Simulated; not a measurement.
# HfZr3S8: a trial structure relaxed, part 3 of 3

Where does this trial cell of HfZr3S8 go when cell and atoms are let free?

DFT PBE, scalar-relativistic, plane waves, PAW. Earlier steps stand in the parts before.

### 4 Final relaxation

The end of the coarse run is made exact in the group found at a tolerance of 0.06 Å and reduced to its primitive cell.

Contents of input.yaml:

```yaml
crystal:
  lattice:
    - [3.6760492543, 0.0, 0.0]
    - [-1.8380246272, 3.1835520398, 0.0]
    - [0.0, 0.0, 25.7652232773]
  atoms:
    - { symbol: Zr, position: [0.0, 0.0, 0.749683446] }
    - { symbol: Zr, position: [0.0, 0.0, 0.250316554] }
    - { symbol: Zr, position: [0.0, 0.0, 0.5] }
    - { symbol: Hf, position: [0.0, 0.0, 0.0] }
    - { symbol: S, position: [0.3333333333, 0.6666666667, 0.8059460459] }
    - { symbol: S, position: [0.3333333333, 0.6666666667, 0.0555973927] }
    - { symbol: S, position: [0.3333333333, 0.6666666667, 0.3065794078] }
    - { symbol: S, position: [0.3333333333, 0.6666666667, 0.5562605213] }
    - { symbol: S, position: [0.6666666667, 0.3333333333, 0.9444026073] }
    - { symbol: S, position: [0.6666666667, 0.3333333333, 0.1940539541] }
    - { symbol: S, position: [0.6666666667, 0.3333333333, 0.4437394787] }
    - { symbol: S, position: [0.6666666667, 0.3333333333, 0.6934205922] }
basis:
  ecutwfc: 420
kpoints:
  mp_grid: { grid: [12, 12, 1] }
hamiltonian:
  xc: pbe
scf:
  occupations: { method: gaussian, width: 0.02 }
output:
  forces: true
  stress: true
  eigenvalues: true
relax:
  adjacent_minimum: "off"
  f_tol: 0.01
  max_steps: 80
  cell: { stress_tol: 0.05 }
```

On the command line:

```bash
$ dft run input.yaml --threads 1 --pin off --max-ram 2560MiB --backend cpu --events-out ev --progress --plain --runs-dir out
```

The program printed:

```text
Warning: RAYON_NUM_THREADS=1 ignored (pool sized by the plan → 1); use --threads N
Engine: dft, x86_64-unknown-linux-gnu
Pseudopotentials: kind: paw
Pseudopotential: Zr, paw, valence charge 12, recommended cutoff 420 eV (normal), Zr.paw
Pseudopotential: Hf, paw, valence charge 26, recommended cutoff 420 eV (normal), Hf.paw
Pseudopotential: S, paw, valence charge 6, recommended cutoff 420 eV (normal), S.paw
Functional definition: PBE
  parameter kappa = 0.804
  parameter beta = 0.06672455060314922
  exchange = pbe_x(kappa = kappa, mu = beta*pi^2/3)
  correlation = pbe_c(beta = beta)
Crystal: 12 atoms, lattice volume = 301.528 Å³
Basis set: ecut = 420 eV, 5871 PW (Γ), exchange–correlation on 50×50×360 points (8 copies of the dense FFT grid, shifted against one another)
Bands: 67, of which v1, the nominal top of the filled ones, is band 55 counted from 1 (54 counted from 0)
Symmetry: 12 space group operations
Space group: P-3m1 (ITA 164), of the structure as read, at distance tolerance 6.7e-5 Å
k-points: 19 of 144
Non-local potential: Zr, projectors of the file, l = 0: 3, l = 1: 2, l = 2: 2, l = 3: 2
Non-local potential: Hf, projectors of the file, l = 0: 3, l = 1: 2, l = 2: 2, l = 3: 3
Non-local potential: S, projectors of the file, l = 0: 2, l = 1: 2, l = 2: 2
PAW form: soft (Blöchl's): semilocal exchange-correlation on the pseudo side does not see the compensation charge
PAW one-centre angular grid: Zr, 590 points (default); XC on 64 Gauss nodes
PAW one-centre angular grid: Hf, 590 points (default); XC on 64 Gauss nodes
PAW one-centre angular grid: S, 110 points (default); XC on 64 Gauss nodes
Initial density: superposition of atomic densities (neutral atoms: chi_scale 0, normalization atom), corrected by the library's trained network
Initial wavefunctions: pseudopotential atomic-orbital guess
Functional: x = pbe(κ = 0.804, μ = 0.2195149727645171), c = pbe(β = 0.06672455060314922)
SCF iter   1: F=—  HF=-35508.163600 eV  |F-HF|=—  |Δ(HF+E_count)|=         —  Δρ=1.26e-3  dr2=7.99e-3  ethr=1.77e-3  ⟨swp⟩=6.2  Hψ=4569  notcnv=0
preconditioner: auto → Resta (q_TF=auto, 2.306 Å⁻¹)  ε∞=5.8  [insulator: Δε(μ)=1.097 eV  Ē_g=8.645 eV  σ=0.020 eV  W_gap=1.00  n_scr=72 (ndim 8)  ℏωp=18.9 eV  f_vac=0.121  D(μ)=0.00/eV (n_scr^D=0)  ε∞_Penn≈5.8]
SCF iter   2: F=—  HF=-35508.160168 eV  |F-HF|=—  |Δ(HF+E_count)|=   3.43e-3  Δρ=7.26e-4  dr2=2.00e-3  ethr=7.27e-6  ⟨swp⟩=2.0  Hψ=2430  notcnv=0  defer=34
SCF iter   3: F=—  HF=-35508.160788 eV  |F-HF|=—  |Δ(HF+E_count)|=   6.20e-4  Δρ=2.23e-4  dr2=1.01e-3  ethr=1.82e-6  ⟨swp⟩=2.0  Hψ=1605  notcnv=0  defer=34
SCF iter   4: F=—  HF=-35508.160692 eV  |F-HF|=—  |Δ(HF+E_count)|=   9.55e-5  Δρ=1.02e-4  dr2=1.51e-4  ethr=9.16e-7  ⟨swp⟩=2.0  Hψ=1543  notcnv=0  defer=34
SCF iter   5: F=—  HF=-35508.160658 eV  |F-HF|=—  |Δ(HF+E_count)|=   3.41e-5  Δρ=7.32e-5  dr2=4.28e-5  ethr=1.37e-7  ⟨swp⟩=2.0  Hψ=1890  notcnv=0  defer=34
SCF iter   6: F=—  HF=-35508.161007 eV  |F-HF|=—  |Δ(HF+E_count)|=   3.49e-4  Δρ=2.76e-5  dr2=4.20e-6  ethr=3.89e-8  ⟨swp⟩=2.0  Hψ=2183  notcnv=0  defer=34
SCF iter   7: F=—  HF=-35508.161009 eV  |F-HF|=—  |Δ(HF+E_count)|=   1.41e-6  Δρ=1.57e-5  dr2=1.42e-6  ethr=3.82e-9  ⟨swp⟩=2.0  Hψ=2192  notcnv=0  defer=34
SCF iter   8: F=—  HF=-35508.161009 eV  |F-HF|=—  |Δ(HF+E_count)|=   4.61e-7  Δρ=6.40e-6  dr2=2.58e-7  ethr=1.29e-9  ⟨swp⟩=2.0  Hψ=2122  notcnv=0  defer=38
SCF iter   9: F=-35508.161009 eV  HF=-35508.161009 eV  |F-HF|=2.91e-8  |Δ(HF+E_count)|=   1.22e-7  Δρ=1.97e-6  dr2=2.01e-8  ethr=9.09e-11  ⟨swp⟩=9.7  Hψ=5102  notcnv=0
SCF 1 converged in 9 iterations: F = -35508.161009 eV  dr2 = 2.01e-8
relax step   1: F+E_penalty+E_count = -35508.16100949 eV  Δ(F+E_penalty+E_count) = +0.000e0 eV  max|allowed force component| = 2.592e-2 eV/Å  Δτ_max = 0.0000 Å  P = +0.217 GPa  Ω = 301.528 Å³  (9 SCF iters, dr2 threshold 1.00e-7 eV, accepted)
[... 15 lines left out ...]
relax step   2: F+E_penalty+E_count = -35508.16352769 eV  Δ(F+E_penalty+E_count) = -2.518e-3 eV  max|allowed force component| = 2.896e-2 eV/Å  Δτ_max = 0.0092 Å  P = -0.072 GPa  Ω = 304.243 Å³  energy of the carried Pulay correction = -2.668e-4 eV  (8 SCF iters, dr2 threshold 3.17e-7 eV, accepted)
[... 15 lines left out ...]
relax step   3: F+E_penalty+E_count = -35508.16629054 eV  Δ(F+E_penalty+E_count) = -2.763e-3 eV  max|allowed force component| = 1.743e-2 eV/Å  Δτ_max = 0.0278 Å  P = -0.141 GPa  Ω = 309.751 Å³  energy of the carried Pulay correction = -8.008e-4 eV  (10 SCF iters, dr2 threshold 5.24e-8 eV, accepted)
[... 14 lines left out ...]
relax step   4: F+E_penalty+E_count = -35508.16786592 eV  Δ(F+E_penalty+E_count) = -1.575e-3 eV  max|allowed force component| = 3.736e-3 eV/Å  Δτ_max = 0.0325 Å  P = +0.065 GPa  Ω = 315.426 Å³  energy of the carried Pulay correction = -1.341e-3 eV  (9 SCF iters, dr2 threshold 1.14e-7 eV, accepted)
[... 13 lines left out ...]
relax step   5: F+E_penalty+E_count = -35508.16793707 eV  Δ(F+E_penalty+E_count) = -7.115e-5 eV  max|allowed force component| = 5.276e-3 eV/Å  Δτ_max = 0.0039 Å  P = +0.022 GPa  Ω = 316.330 Å³  energy of the carried Pulay correction = -1.426e-3 eV  (9 SCF iters, dr2 threshold 2.40e-8 eV, accepted)
[... 12 lines left out ...]
relax step   6: F+E_penalty+E_count = -35508.16975689 eV  Δ(F+E_penalty+E_count) = -1.820e-3 eV  max|allowed force component| = 5.074e-3 eV/Å  Δτ_max = 0.0000 Å  P = +0.026 GPa  Ω = 316.330 Å³  stress off target by 3.85e-2 GPa  SCF on the basis re-selected at this cell (its energy is not comparable with the rows above)  (7 SCF iters)
basis re-selected at this cell: Δ(F+E_penalty+E_count) = -1.820e-3 eV, ΔP = +0.004 GPa vs the last step (what re-selecting the basis moved, of the pressure what is left beyond the Pulay correction that the steps carried, after the strain that the cell walked since its last selection, with what the two solves' SCF thresholds leave and, on support functions, any second-order correction that the steps lacked; it is no measure of the basis error at this ecutwfc). The dense FFT grid was sized anew with the basis: this SCF ran on 25×25×192 points, the steps before it on 25×25×180, so part of this shift can come from that change (see relax.cell in the input reference). This SCF's stress stands 3.85e-2 GPa from its target on what of the cell is left free (relax.cell.stress_tol is 5.00e-2 GPa) and its largest allowed force component is 5.07e-3 eV/Å (relax.f_tol is 1.00e-2 eV/Å): within both
SCF converged after 7 iterations
Free energy (F): -35508.169757 eV
Harris-Foulkes:  -35508.169757 eV  (|F-HF|=7.28e-11)
Internal energy: -35508.169757 eV  (E = F + TS)
E sigma→0 (E₀):  -35508.169757 eV
Fermi energy:    6.009210 eV
--- Per-component energies (eV) ---
  E_band       = -941.596629
  E_kinetic    = 2269.924049
  E_local      = -19600.966765  (includes V_loc(G=0)·N_el)
  E_nonlocal   = -783.538792
  E_hartree    = 8781.881529
  E_xc         = -1562.933900
  E_vxc        = -1539.174635  (∫ρ·V_xc dr)
  E_paw        = -20588.433678  (= ΣΔE_a)
  E_vpaw       = 1148.395791  (= ΣTr[D̂ρ^β])
  E_aug_tail   = 0.000084  (compensation charges beyond the density's cutoff)
  E_ewald      = -4024.102283
  E_smearing   = -0.000000  (= −TS)
  E_closure    = 0.000000  (closes the sum)
  Σ components = -35508.169757   (vs F -35508.169757, Δ=0.00e0)
--- Forces (eV/Å), atoms counted from 1 ---
  atom   1  Zr     0.00000000    -0.00000000    -0.00001060
  atom   2  Zr    -0.00000000     0.00000000     0.00001060
  atom   3  Zr     0.00000000     0.00000000     0.00000000
  atom   4  Hf     0.00000000     0.00000000     0.00000000
  atom   5  S     -0.00000000     0.00000000     0.00505225
  atom   6  S     -0.00000000     0.00000000     0.00232250
  atom   7  S     -0.00000000     0.00000000     0.00507433
  atom   8  S     -0.00000000     0.00000000     0.00506309
  atom   9  S      0.00000000    -0.00000000    -0.00232250
  atom  10  S      0.00000000    -0.00000000    -0.00505225
  atom  11  S      0.00000000    -0.00000000    -0.00506309
  atom  12  S      0.00000000    -0.00000000    -0.00507433
  max |Σ_I F_I| component: 3.70e-17 eV/Å
--- Stress (GPa, compression-positive) ---
        0.020130       0.000000      -0.000000
        0.000000       0.020130      -0.000000
       -0.000000      -0.000000       0.038484
  P = ⅓ Tr σ = 0.0262 GPa (0.262 kbar)
--- Band table (eV; the first three rows and the last of 19) ---
  k-point 0: bands = ["-56.5225", "-43.4378", "-43.4378", "-43.4376", "-25.1906", "-25.0847", "-25.0847", "-21.4939", "-21.4939", "-21.4937", "-21.3459", "-21.3459", "-21.3459", "-21.3459", "-21.3458", "-21.3458", "-7.2706", "-6.9450", "-6.9280", "-6.9093", "-6.6258", "-6.4857", "-6.4642", "-6.4642", "-6.4595", "-6.4595", "-6.4445", "-5.8163", "-5.7839", "-5.7621", "-5.7144", "1.4666", "1.6624", "1.7448", "1.9165", "2.8306", "2.8306", "2.8389", "2.8389", "2.8407", "2.8407", "2.8430", "2.8430", "4.2771", "4.6457", "4.6718", "5.0424", "5.4236", "5.4236", "5.4336", "5.4336", "5.4378", "5.4378", "5.4474", "5.4474", "7.1281", "7.1281", "7.1302", "7.1302", "7.1324", "7.1324", "7.5166", "7.5166", "7.9607", "8.0914", "8.1615", "8.3397"]
[... 3 lines left out ...]
--- Relaxed structure (5 steps of the walk, 5 accepted, 1 SCFs on fresh bases) ---
  F+E_penalty+E_count = -35508.16975689 eV   max|allowed force component| = 5.074e-3 eV/Å   (the final SCF, on the basis selected at the relaxed cell)
  cell:  # Å, volume = 316.3296 Å³
    - [3.6765479603033313, 2.887140534316648e-11, 5.630904219306846e-34]
    - [-1.838273980176669, 3.183983931840111, -1.256846431023831e-33]
    - [3.946669220925127e-33, -7.893338441850251e-33, 27.02269705454255]
  atoms:
    - { symbol: Zr, position: [-4.450327626262224e-34, 2.0030984128464068e-33, 0.749366122650309] }
    - { symbol: Zr, position: [3.490583848231739e-33, 7.931731969998913e-34, 0.25063387734969106] }
    - { symbol: Zr, position: [3.168058230186801e-34, -1.2233688293227096e-33, 0.49999999999999994] }
    - { symbol: Hf, position: [-1.566385305317793e-33, -6.5873706192724725e-34, -4.208006120562991e-20] }
    - { symbol: S, position: [0.33333333333333326, 0.6666666666666665, 0.8030974927912135] }
    - { symbol: S, position: [0.33333333333333326, 0.6666666666666665, 0.05310346850091106] }
    - { symbol: S, position: [0.33333333333333326, 0.6666666666666665, 0.304365472013252] }
    - { symbol: S, position: [0.33333333333333326, 0.6666666666666665, 0.5537317061841295] }
    - { symbol: S, position: [0.6666666666666665, 0.33333333333333326, 0.9468965314990889] }
    - { symbol: S, position: [0.6666666666666665, 0.33333333333333326, 0.19690250720878633] }
    - { symbol: S, position: [0.6666666666666665, 0.33333333333333326, 0.4462682938158706] }
    - { symbol: S, position: [0.6666666666666665, 0.33333333333333326, 0.6956345279867477] }
```

Wall time 2.8 min (1 thread of Intel Xeon Platinum 8259CL at 2.50GHz (Skylake/Cascade Lake), shared host); peak memory 0.78 GiB.

Step by step:

```csv
step,E - E(step 1) (eV/cell),largest force component (eV/Å),pressure (GPa),volume (Å³)
1,0.0000,0.0259,0.22,301.53
2,-0.0025,0.0290,-0.07,304.24
3,-0.0053,0.0174,-0.14,309.75
4,-0.0069,0.0037,0.07,315.43
5,-0.0069,0.0053,0.02,316.33
6,-0.0087,0.0051,0.03,316.33
```

Step 1 is the start. Step 6 repeats the geometry before it on a plane-wave basis chosen anew for that cell, so its energy need not be comparable with the rows above.

|  | before | after | change |
| --- | --- | --- | --- |
| a (Å) | 3.676 | 3.677 | 0.0 % |
| b (Å) | 3.676 | 3.677 | 0.0 % |
| c (Å) | 25.765 | 27.023 | +4.9 % |
| volume (Å³/atom) | 25.13 | 26.36 | +4.9 % |
| shortest distance (Å) | 2.561 | 2.562 | +0.1 % |
| space group (0.01 Å) | P-3m1 | P-3m1 | same |

The run keeps the 12 symmetry operations of the start, so it could not have lowered the symmetry.

### 5 Summary of results

What follows sums up all 3 parts. Changes of volume or cell count from the first structure of part 1.

| quantity | value |
| --- | --- |
| symmetry at the end (tolerance 0.02 Å) | space group P-3m1 (No. 164) |
| conventional cell | a = 3.677 Å, b = 3.677 Å, c = 27.023 Å, α = 90.00°, β = 90.00°, γ = 120.00° |
| volume | 26.36 Å³/atom |
| energy over the elements | -1.57 eV/atom |
| gap on the mesh | 1.12 eV |

The space group P-3m1 (No. 164) is kept, and the volume per atom grows by 22.0 % from the first guess. It lies below the elements, which doesn't yet make it stable: competing phases were not computed in this session. No finished test with a distortion of lower symmetry is shown, so the end may be a saddle point. These runs have no spin-orbit coupling; with Hf it would split and shift bands. Layers here are held mostly by dispersion, which this level lacks, so their spacing and the stiffness across them are unreliable there.
